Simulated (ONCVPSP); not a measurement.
**Pseudopotential generation for thorium: ONCV, PBE**

Aim: build the potential from the settings below, then test how well it stands in for the atom: other configurations, scattering, ghost states and the plane-wave cutoff that it needs.

Method: ONCVPSP 4.0.1.1 (patched build), PBE, scalar-relativistic.

## 1. Starting point

Typed settings, in words:

| Quantity | Value |
| --- | --- |
| element | thorium (Th, Z = 90) |
| type | optimised norm-conserving Vanderbilt (ONCV) |
| frozen core | [Xe] 4f14 |
| valence charge | 22 |
| reference configuration | 5d10 6s2 6p6 6d2 7s2 |
| partial waves | 6s+7s: rc 2.95 bohr, ncon 4, nbas 8, qcut 4.6 1/bohr, 2 projectors; 6p: rc 2.65 bohr, ncon 5, nbas 10, qcut 5 1/bohr, 2 projectors, debl 0.3 Ha; 5d+6d: rc 1.45 bohr, ncon 4, nbas 8, qcut 10.4 1/bohr, 2 projectors; f scattering state at 0.4 Ha: rc 2.50 bohr, ncon 4, nbas 7, qcut 4.2 1/bohr, 2 projectors, debl 0.5 Ha |
| local potential | polynomial inside 1.00 bohr (lpopt 4, dvloc0 0 Ha) |
| core correction | Teter function, fcfact 5.25, rcfact 1 |

An earlier all-electron run gives the scale for the radii.

All-electron outer shells of the reference configuration (PBE, scalar-relativistic, ld1.x):

```csv
shell,level (eV),outermost node (bohr),outermost maximum (bohr)
5d,-90.90,0.44,0.83
6s,-45.89,0.81,1.42
6p,-23.33,0.93,1.67
7s,-4.41,1.82,3.53
5f,-3.80,0.46,1.15
6d,-3.08,1.13,2.43
7p,-1.25,2.27,4.89
```

## 2. Generating the potential

Input file Th.dat:

```
# ATOM AND REFERENCE CONFIGURATION
# atsym  z   nc   nv     iexc    psfile
  Th 90.00   12    5        4      upf
#
#   n    l    f
    1    0    2.00
    2    0    2.00
    2    1    6.00
    3    0    2.00
    3    1    6.00
    3    2   10.00
    4    0    2.00
    4    1    6.00
    4    2   10.00
    4    3   14.00
    5    0    2.00
    5    1    6.00
    5    2   10.00
    6    0    2.00
    6    1    6.00
    6    2    2.00
    7    0    2.00
#
# PSEUDOPOTENTIAL AND OPTIMIZATION
# lmax
    3
#
#   l,   rc,      ep,       ncon, nbas, qcut
    0    2.95    0.00    4    8    4.60
    1    2.65    0.00    5   10    5.00
    2    1.45    0.00    4    8   10.40
    3    2.50    0.40    4    7    4.20
#
# LOCAL POTENTIAL
# lloc, lpopt,  rc(5),   dvloc0
    4    4    1.00    0.00
#
# VANDERBILT-KLEINMAN-BYLANDER PROJECTORs
# l, nproj, debl
    0    2    1.90
    1    2    0.30
    2    2    3.20
    3    2    0.50
#
# MODEL CORE CHARGE
# icmod, fcfact, rcfact
    3    5.25    1.00
#
# LOG DERIVATIVE ANALYSIS
# epsh1, epsh2, depsh
   -5.00    5.00    0.04
#
# OUTPUT GRID
# rlmax, drl
    6.00    0.01
#
# TEST CONFIGURATIONS
# ncnf
    4
# nvcnf
#   n    l    f
    5
    5    2   10.00
    6    0    2.00
    6    1    6.00
    6    2    2.00
    7    0    1.00
#
    5
    5    2   10.00
    6    0    2.00
    6    1    6.00
    6    2    2.00
    7    0    0.00
#
    5
    5    2   10.00
    6    0    2.00
    6    1    6.00
    6    2    1.00
    7    0    0.00
#
    5
    5    2    9.00
    6    0    2.00
    6    1    6.00
    6    2    2.00
    7    0    2.00
#
```

On the command line:

```console
$ oncvpsp.x < Th.dat > Th.out
```

Output in Th.out (without the consistency checks and plot data):

```text
ONCVPSP  (Optimized Norm-Conservinng Vanderbilt PSeudopotential)
scalar-relativistic version 4.0.1.1, modified

#   n    l    f        energy (Ha)
    1    0    2.00    -4.0447726E+03
    2    0    2.00    -7.5002768E+02
    2    1    6.00    -6.2731186E+02
    3    0    2.00    -1.8798096E+02
    3    1    6.00    -1.5373640E+02
    3    2   10.00    -1.2311314E+02
    4    0    2.00    -4.7265239E+01
    4    1    6.00    -3.6074796E+01
    4    2   10.00    -2.4498755E+01
    4    3   14.00    -1.2105413E+01
    5    0    2.00    -1.0409848E+01
    5    1    6.00    -7.0031637E+00
    5    2   10.00    -3.3403573E+00
    6    0    2.00    -1.6863240E+00
    6    1    6.00    -8.5732192E-01
    6    2    2.00    -1.1335384E-01
    7    0    2.00    -1.6218863E-01

Reference configufation results
  iterations    23
  all-electron total energy (Ha)   -2.64476124D+04

Begin loop to  construct optimized pseudo wave functions
and semi-local pseudopoentials for all angular momenta

Calculating optimized projector #   1

 for l=   0

    Fraction of norm inside rc  0.990869
    Optimizing pswf for qcut=   4.61 a_B^-1,  ecut=  10.61 Ha
    Residual kinetic energy error=  1.40D-07 Ha

    Energy error per electron        Cutoff
         Ha          eV             Ha
         0.01000     0.27211        2.33
         0.00100     0.02721        5.80
         0.00010     0.00272        7.51
         0.00001     0.00027        8.70

Calculating optimized projector #   2

 for l=   0

    Fraction of norm inside rc  0.194676
    Optimizing pswf for qcut=   4.61 a_B^-1,  ecut=  10.61 Ha
    Residual kinetic energy error=  1.41D-06 Ha

    Energy error per electron        Cutoff
         Ha          eV             Ha
         0.01000     0.27211        2.13
         0.00100     0.02721        6.27
         0.00010     0.00272        8.20
         0.00001     0.00027        9.45

WARNING wellstate: negative energy specified for n= 7 l=  1
WARNING scattering state with energy  0.25000000
WARNING will be used for the first projector

   Wellstate for l =  1  n =  7
     eigenvalue =   0.2500
     asymptotic potential =   0.7500
     half-point radius =  4.3276

Calculating optimized projector #   1

 for l=   1

    Fraction of norm inside rc  0.889534
    Optimizing pswf for qcut=   5.00 a_B^-1,  ecut=  12.52 Ha
    Residual kinetic energy error=  1.44D-05 Ha

    Energy error per electron        Cutoff
         Ha          eV             Ha
         0.01000     0.27211        4.85
         0.00100     0.02721        8.85
         0.00010     0.00272       10.95
         0.00001     0.00027       15.34

Calculating optimized projector #   2

 for l=   1

    Fraction of norm inside rc  0.162240
    Optimizing pswf for qcut=   5.00 a_B^-1,  ecut=  12.52 Ha
    Residual kinetic energy error=  2.42D-05 Ha

    Energy error per electron        Cutoff
         Ha          eV             Ha
         0.01000     0.27211        3.96
         0.00100     0.02721        9.16
         0.00010     0.00272       11.34
         0.00001     0.00027       15.85

Calculating optimized projector #   1

 for l=   2

    Fraction of norm inside rc  0.933761
    Optimizing pswf for qcut=  10.40 a_B^-1,  ecut=  54.04 Ha
    Residual kinetic energy error=  1.21D-06 Ha

    Energy error per electron        Cutoff
         Ha          eV             Ha
         0.01000     0.27211       32.78
         0.00100     0.02721       39.85
         0.00010     0.00272       45.42
         0.00001     0.00027       50.25

Calculating optimized projector #   2

 for l=   2

    Fraction of norm inside rc  0.044489
    Optimizing pswf for qcut=  10.40 a_B^-1,  ecut=  54.04 Ha
    Residual kinetic energy error=  2.26D-07 Ha

    Energy error per electron        Cutoff
         Ha          eV             Ha
         0.01000     0.27211       26.14
         0.00100     0.02721       34.42
         0.00010     0.00272       41.33
         0.00001     0.00027       46.82

WARNING wellstate: localized bound state found for n= 5 l= 3
WARNING this state with energy -0.13981860
WARNING will be used for the first projector

   Wellstate for l =  3  n =  6
     eigenvalue =   0.3602
     asymptotic potential =   0.8602
     half-point radius =  6.5511

Calculating optimized projector #   1

 for l=   3

    Fraction of norm inside rc  0.884726
    Optimizing pswf for qcut=   4.20 a_B^-1,  ecut=   8.81 Ha
    Residual kinetic energy error=  1.29D-01 Ha

    Energy error per electron        Cutoff
         Ha          eV             Ha
         0.01000     0.27211       27.79
         0.00100     0.02721       33.28
         0.00010     0.00272       44.15
         0.00001     0.00027       69.35

Calculating optimized projector #   2

 for l=   3

    Fraction of norm inside rc  0.081729
    Optimizing pswf for qcut=   4.20 a_B^-1,  ecut=   8.81 Ha
    Residual kinetic energy error=  3.97D-02 Ha

    Energy error per electron        Cutoff
         Ha          eV             Ha
         0.01000     0.27211       10.66
         0.00100     0.02721       18.47
         0.00010     0.00272       30.18
         0.00001     0.00027       44.07

Construct Vanderbilt / Kleinmman-Bylander projectors

B matrix Hermiticity error, ll=   0
   1   2    1.4325E-04

  Orthonormal projector coefficients  1.2938E+01  9.5111E-01

B matrix Hermiticity error, ll=   1
   1   2    1.1941E-04

  Orthonormal projector coefficients  9.8879E+00  7.6958E-01

B matrix Hermiticity error, ll=   2
   1   2    5.6700E-04

  Orthonormal projector coefficients  3.9131E+00  9.3701E-01

B matrix Hermiticity error, ll=   3
   1   2    4.8476E-05

  Orthonormal projector coefficients -6.6557E+00 -5.3261E+00

Model core correction analysis
  based on d2Exc/dn_idn_j

d2excae - all-electron derivatives

   -2.572101D-02   -9.316320D-03   -4.628107D-03   -1.099190D-03
   -9.311583D-04
   -9.316124D-03   -2.454047D-02   -1.958809D-02   -5.621193D-03
   -1.621668D-03
   -4.628014D-03   -1.958805D-02   -2.108833D-02   -1.048571D-02
   -3.033175D-03
   -1.099183D-03   -5.621084D-03   -1.048564D-02   -1.595622D-02
   -1.420361D-02
   -9.311666D-04   -1.621489D-03   -3.032568D-03   -1.420137D-02
   -2.079704D-02

d2excps - pseudofunction derivatives with no core correction

   -3.836459D-02   -1.891063D-02   -7.308848D-03   -1.894593D-03
   -1.759116D-03
   -1.891091D-02   -2.072977D-02   -1.727673D-02   -5.510382D-03
   -1.517966D-03
   -7.308844D-03   -1.727648D-02   -2.103458D-02   -1.041505D-02
   -2.939830D-03
   -1.894634D-03   -5.510240D-03   -1.041498D-02   -1.604505D-02
   -1.426049D-02
   -1.759162D-03   -1.517642D-03   -2.939217D-03   -1.425825D-02
   -2.077941D-02

rms 2nd derivative error    3.930795E-03

rmatch, rhocmatch    0.8071   24.7173

Teter function model core charge with specified parameters

d2excps - pseudofunction derivatives with core correction

   -3.423929D-02   -1.711417D-02   -7.220937D-03   -1.535893D-03
   -1.547708D-03
   -1.711434D-02   -1.961933D-02   -1.724580D-02   -5.337467D-03
   -1.387628D-03
   -7.220943D-03   -1.724557D-02   -2.104775D-02   -1.040059D-02
   -2.935356D-03
   -1.535909D-03   -5.337331D-03   -1.040052D-02   -1.601648D-02
   -1.424056D-02
   -1.547745D-03   -1.387443D-03   -2.934742D-03   -1.423833D-02
   -2.076417D-02

rms 2nd derivative error    3.125840E-03

Pseudoatom total energy -178.117293

Diagnostic tests using Vanderbilt-Kleinman-Bylander pseudopotentials
  1 or more projectors used as specified by nproj input data

   l    rcore       rmatch      e in        delta e   norm test  slope test

   0   2.9558133   3.0455582  -1.6863240   0.0000005   1.0001498   1.0001367
   0   2.9558133   3.0455582  -0.1621886   0.0000002   1.0000177   1.0000132

   1   2.6540760   2.7346595  -0.8573219   0.0000001   1.0001047   1.0001081
   1   2.6540760   2.7346595   0.2500000   0.0000061   1.0001646   1.0001646

   2   1.4504985   1.4945388  -3.3403573   0.0000137   1.0002949   1.0003185
   2   1.4504985   1.4945388  -0.1133538   0.0000249   1.0001569   1.0001253

   3   2.5149625   2.5913223  -0.1398186  -0.0000023   1.0001230   1.0001212
   3   2.5149625   2.5913223   0.3601814   0.0000038   1.0001467   1.0001467

 Testing for bound ghosts
   n   l    E NL Schr. Eq   E Basis Diag.   E Cutoff

       0                       -6.333267     30.48  WARNING - GHOST(-)
   1   0       -1.686323       -1.686227     30.48
   2   0       -0.162188       -0.159178     30.48

       1                       -2.032446     71.20  WARNING - GHOST(-)
   2   1       -0.857322       -0.857320     71.20

   3   2       -3.340344       -3.340343    164.85
   4   2       -0.113329       -0.009533    164.85

       3                       -0.647373     46.95  WARNING - GHOST(-)
   4   3       -0.139821       -0.139550     46.95

 Testing for highly-localized positive-energy ghosts
       l    <radius>/rc     E Basis Diag.   E Cutoff

Test configuration 0

   n   l     f        eae           eps        diff
   1   0  2.0000-4044.77262417
   2   0  2.0000 -750.02767803
   2   1  6.0000 -627.31186251
   3   0  2.0000 -187.98095649
   3   1  6.0000 -153.73640366
   3   2 10.0000 -123.11313546
   4   0  2.0000  -47.26523905
   4   1  6.0000  -36.07479556
   4   2 10.0000  -24.49875477
   4   3 14.0000  -12.10541337
   5   0  2.0000  -10.40984848
   5   1  6.0000   -7.00316370
   5   2 10.0000   -3.34035729   -3.34034358    1.37D-05
   6   0  2.0000   -1.68632397   -1.68632342    5.48D-07
   6   1  6.0000   -0.85732192   -0.85732186    6.42D-08
   6   2  2.0000   -0.11335384   -0.11332896    2.49D-05
   7   0  2.0000   -0.16218863   -0.16218844    1.92D-07

    Total energies and differences
      AE_ref= -2.64476124D+04  AE_tst= -2.64476124D+04  dif=  0.00D+00
      PS_ref= -1.78117293D+02  PS_tst= -1.78117293D+02  dif= -2.96D-12
      PSP excitation error=  2.96D-12

Test configuration 1

   n   l     f        eae           eps        diff
   1   0  2.0000-4044.99569928
   2   0  2.0000 -750.24990932
   2   1  6.0000 -627.53409367
   3   0  2.0000 -188.20326406
   3   1  6.0000 -153.95871245
   3   2 10.0000 -123.33538833
   4   0  2.0000  -47.48758029
   4   1  6.0000  -36.29712088
   4   2 10.0000  -24.72105351
   4   3 14.0000  -12.32771647
   5   0  2.0000  -10.63197385
   5   1  6.0000   -7.22516764
   5   2 10.0000   -3.56201572   -3.56371645   -1.70D-03
   6   0  2.0000   -1.90733958   -1.90828741   -9.48D-04
   6   1  6.0000   -1.07788458   -1.07785430    3.03D-05
   6   2  2.0000   -0.31794368   -0.31788371    6.00D-05
   7   0  1.0000   -0.34753966   -0.34763765   -9.80D-05

    Total energies and differences
      AE_ref= -2.64476124D+04  AE_tst= -2.64473593D+04  dif=  2.53D-01
      PS_ref= -1.78117293D+02  PS_tst= -1.77864097D+02  dif=  2.53D-01
      PSP excitation error= -1.24D-04

Test configuration 2

   n   l     f        eae           eps        diff
   1   0  2.0000-4045.25366656
   2   0  2.0000 -750.50681002
   2   1  6.0000 -627.79098846
   3   0  2.0000 -188.46018540
   3   1  6.0000 -154.21563114
   3   2 10.0000 -123.59225169
   4   0  2.0000  -47.74443584
   4   1  6.0000  -36.55393882
   4   2 10.0000  -24.97782733
   4   3 14.0000  -12.58449055
   5   0  2.0000  -10.88823896
   5   1  6.0000   -7.48116931
   5   2 10.0000   -3.81739621   -3.82183975   -4.44D-03
   6   0  2.0000   -2.16075220   -2.16329540   -2.54D-03
   6   1  6.0000   -1.32890912   -1.32890507    4.05D-06
   6   2  2.0000   -0.54738797   -0.54737256    1.54D-05

    Total energies and differences
      AE_ref= -2.64476124D+04  AE_tst= -2.64469116D+04  dif=  7.01D-01
      PS_ref= -1.78117293D+02  PS_tst= -1.77416028D+02  dif=  7.01D-01
      PSP excitation error= -4.72D-04

Test configuration 3

   n   l     f        eae           eps        diff
   1   0  2.0000-4045.61028006
   2   0  2.0000 -750.86517096
   2   1  6.0000 -628.14930895
   3   0  2.0000 -188.81771524
   3   1  6.0000 -154.57312420
   3   2 10.0000 -123.94999078
   4   0  2.0000  -48.10096876
   4   1  6.0000  -36.91035753
   4   2 10.0000  -25.33421126
   4   3 14.0000  -12.94081823
   5   0  2.0000  -11.24251011
   5   1  6.0000   -7.83476272
   5   2 10.0000   -4.17006466   -4.17479836   -4.73D-03
   6   0  2.0000   -2.50558719   -2.50879108   -3.20D-03
   6   1  6.0000   -1.66203459   -1.66177514    2.59D-04
   6   2  1.0000   -0.84059150   -0.84062357   -3.21D-05

    Total energies and differences
      AE_ref= -2.64476124D+04  AE_tst= -2.64462200D+04  dif=  1.39D+00
      PS_ref= -1.78117293D+02  PS_tst= -1.76724400D+02  dif=  1.39D+00
      PSP excitation error= -5.38D-04

Test configuration 4

   n   l     f        eae           eps        diff
   1   0  2.0000-4045.46807216
   2   0  2.0000 -750.73287693
   2   1  6.0000 -628.01714642
   3   0  2.0000 -188.67280246
   3   1  6.0000 -154.42783154
   3   2 10.0000 -123.80720211
   4   0  2.0000  -47.94214312
   4   1  6.0000  -36.74981032
   4   2 10.0000  -25.17282504
   4   3 14.0000  -12.77843122
   5   0  2.0000  -11.03861049
   5   1  6.0000   -7.61005570
   5   2  9.0000   -3.90971376   -3.90766244    2.05D-03
   6   0  2.0000   -2.11426301   -2.14358918   -2.93D-02
   6   1  6.0000   -1.23393504   -1.22805881    5.88D-03
   6   2  2.0000   -0.39577506   -0.39474820    1.03D-03
   7   0  2.0000   -0.39165523   -0.39363859   -1.98D-03

    Total energies and differences
      AE_ref= -2.64476124D+04  AE_tst= -2.64439962D+04  dif=  3.62D+00
      PS_ref= -1.78117293D+02  PS_tst= -1.74499102D+02  dif=  3.62D+00
      PSP excitation error= -1.98D-03
```

Wall time 4.6 s (1 thread of Intel Xeon 6975P-C, shared host).

The projector energies used in the p channel were -0.857, 0.250 Ha; the program set a typed value aside. The projector energies used in the f channel were -0.140, 0.360 Ha; the program set a typed value aside.

All-electron and pseudo partial waves u(r) = r·R(r), from the program's wave files:

```tsv
r (bohr)	5d AE	5d PS
0.148	0.1194	0.0310
0.295	-0.6593	0.2098
0.443	-0.0004	0.5498
0.590	0.7722	0.9137
0.738	1.1541	1.1477
0.885	1.1981	1.1825
1.033	1.0641	1.0603
1.180	0.8699	0.8696
1.328	0.6754	0.6752
1.475	0.5086	0.5084
1.623	0.3737	0.3736
1.770	0.2707	0.2706
1.918	0.1933	0.1932
2.065	0.1370	0.1370
2.213	0.0962	0.0962
2.360	0.0674	0.0673
2.508	0.0468	0.0468
2.655	0.0325	0.0325
2.802	0.0226	0.0226
2.950	0.0156	0.0156
3.098	0.0107	0.0107
3.245	0.0074	0.0074
3.393	0.0051	0.0051
3.540	0.0035	0.0035
3.688	0.0024	0.0024
3.835	0.0017	0.0017
```

Densities times 4π (e/bohr³); a dash where the program caps the true core:

```tsv
r (bohr)	pseudo valence	true core	model core
0.148	2.45	–	116.6
0.443	17.87	–	48.57
0.738	27	36.87	6.997
1.033	13.34	5.838	0.1546
1.328	5.28	0.6854	0.002696
1.623	2.721	0.07061	2.602e-06
1.918	1.574	0.006897	2.845e-05
2.213	0.884	0.0006599	1.213e-05
2.508	0.4976	6.273e-05	0
2.802	0.2984	6.047e-06	0
3.098	0.1922	6e-07	0
3.393	0.1315	9.412e-08	0
3.688	0.09318	0	0
```

## 3. The configuration tests of the same run

Excitation and ionisation energies from 5d10 6s2 6p6 6d2 7s2, with the error of the potential.

| valence configuration | charge | ΔE all-electron (eV) | error AE − PS (meV) |
| --- | --- | --- | --- |
| 5d10 6s2 6p6 6d2 7s1 | +1 | 6.886 | -3.4 |
| 5d10 6s2 6p6 6d2 7s0 | +2 | 19.070 | -13 |
| 5d10 6s2 6p6 6d1 7s0 | +3 | 37.888 | -15 |
| 5d9 6s2 6p6 6d2 7s2 | +1 | 98.402 | -54 |

## 4. Scattering by logarithmic derivatives

Taken from the files of the generation run. The phase is arctan(r·R′/R) of the radial function R, unwrapped, with energies in Ha. A pole is an energy at which the radial function vanishes at the test radius. The pseudo phase is shifted by a multiple of π to meet the all-electron one at the reference energy. Levels narrower than the energy grid can be missing from the poles. The last column is the largest difference on the grid between −0.5 and +0.5 Ha.

| channel | radius (bohr) | reference (Ha) | poles AE | poles PS | window around the reference with phases within 0.05 rad (Ha) | largest difference near zero (rad) |
| --- | --- | --- | --- | --- | --- | --- |
| s | 2.99 | -0.16 | -1.64, 1.38 | -1.64, 1.34, 3.65 | below 2.1 | 0.001 |
| p | 2.69 | -0.86 | -0.55, 3.34 | -2.00, -0.55, 3.30 | -2.0 to 4.7 | 0.000 |
| d | 1.47 | -0.11 | -2.67 | -2.67 | the whole range | 0.000 |
| f | 2.55 | -0.14 | 0.03, 3.05 | -0.63, 0.04, 4.11 | -0.3 to 0.8 | 0.093 |

Phases (rad) along the scan:

```tsv
E (Ha)	f AE	f PS	p AE	p PS
-4.96	1.431	4.570	1.425	4.567
-4.48	1.422	4.561	1.415	4.556
-4.00	1.413	4.551	1.402	4.543
-3.52	1.401	4.538	1.385	4.526
-3.04	1.386	4.521	1.361	4.503
-2.56	1.366	4.500	1.326	4.467
-2.08	1.339	4.470	1.263	4.401
-1.60	1.298	4.422	1.100	1.100
-1.12	1.224	4.326	-0.241	-0.241
-0.64	1.005	1.629	-1.520	-1.520
-0.16	-1.157	-1.157	-1.727	-1.727
0.32	-1.811	-1.811	-1.925	-1.925
0.80	-2.290	-2.261	-2.529	-2.529
1.28	-3.788	-3.557	-4.040	-4.040
1.76	-4.406	-4.284	-4.451	-4.452
2.24	-4.579	-4.491	-4.583	-4.584
2.72	-4.667	-4.585	-4.652	-4.654
3.20	-4.731	-4.642	-4.700	-4.703
3.68	-4.794	-4.683	-4.741	-4.747
4.16	-4.884	-4.716	-4.784	-4.798
4.64	-5.095	-4.747	-4.844	-4.883
```

## 5. Plane-wave cutoff and ghosts

From the same output: the cutoffs (Ha) at which the residual kinetic energy of the hardest occupied pseudo-wave falls to 1 and 0.1 mHa per electron are 40 Ha and 45 Ha.

The program's own ghost test: GHOST(-) flagged for s at -172.3 eV, p at -55.3 eV, f at -17.6 eV; no localised positive-energy state flagged.

Cutoff (Ha) at which the first wave of each channel reaches a given error (Ha per electron):

```tsv
error	s	p	d	f
1.0e-02	2.3	4.9	32.8	27.8
3.2e-03	4.5	7.5	36.7	30.6
1.0e-03	5.8	8.9	39.9	33.3
3.2e-04	6.7	10.0	42.7	35.9
1.0e-04	7.5	11.0	45.4	44.2
3.2e-05	8.2	11.9	47.7	55.6
1.0e-05	8.7	15.3	50.2	69.3
```

## 6. Summary of results

| quantity | value |
| --- | --- |
| cutoffs for 1 and 0.1 mHa per electron, occupied waves | 40 Ha and 45 Ha |
| bound ghosts | s at -172.34 eV, p at -55.31 eV, f at -17.62 eV |
| GHOST(+) flags | none at low energy |
| largest test error (AE − PS) | -54 meV, for 5d9 6s2 6p6 6d2 7s2 |
| largest phase difference near zero energy, channels read | 0.093 rad |
| rms error of d²Exc/dn², without and with the model core | 3.93 and 3.13 mHa |
| projector energies reset by the program | p: -0.857, 0.250 Ha; f: -0.140, 0.360 Ha |

**Reading.** It has a bound ghost (s, p, f), a state that the atom doesn't have, and that rules the file out. By total energies transferability is fair: the largest error is 54 meV on 98.4 eV, for 5d9 6s2 6p6 6d2 7s2. That test lies far up in energy; among those under 40 eV, nearer to bonding, the largest error is 15 meV. It counts as hard, with 40 Ha needed at the looser tolerance. At the looser tolerance the 5d wave is the slowest; 6d needs 34 Ha. Near zero energy the largest phase difference among the channels read is 0.09 rad, in the f channel. The pseudo curves have poles with no partner nearby in the atom's: p at -2.00 Ha, f at -0.63 Ha. All of this concerns the isolated atom, not yet a solid.
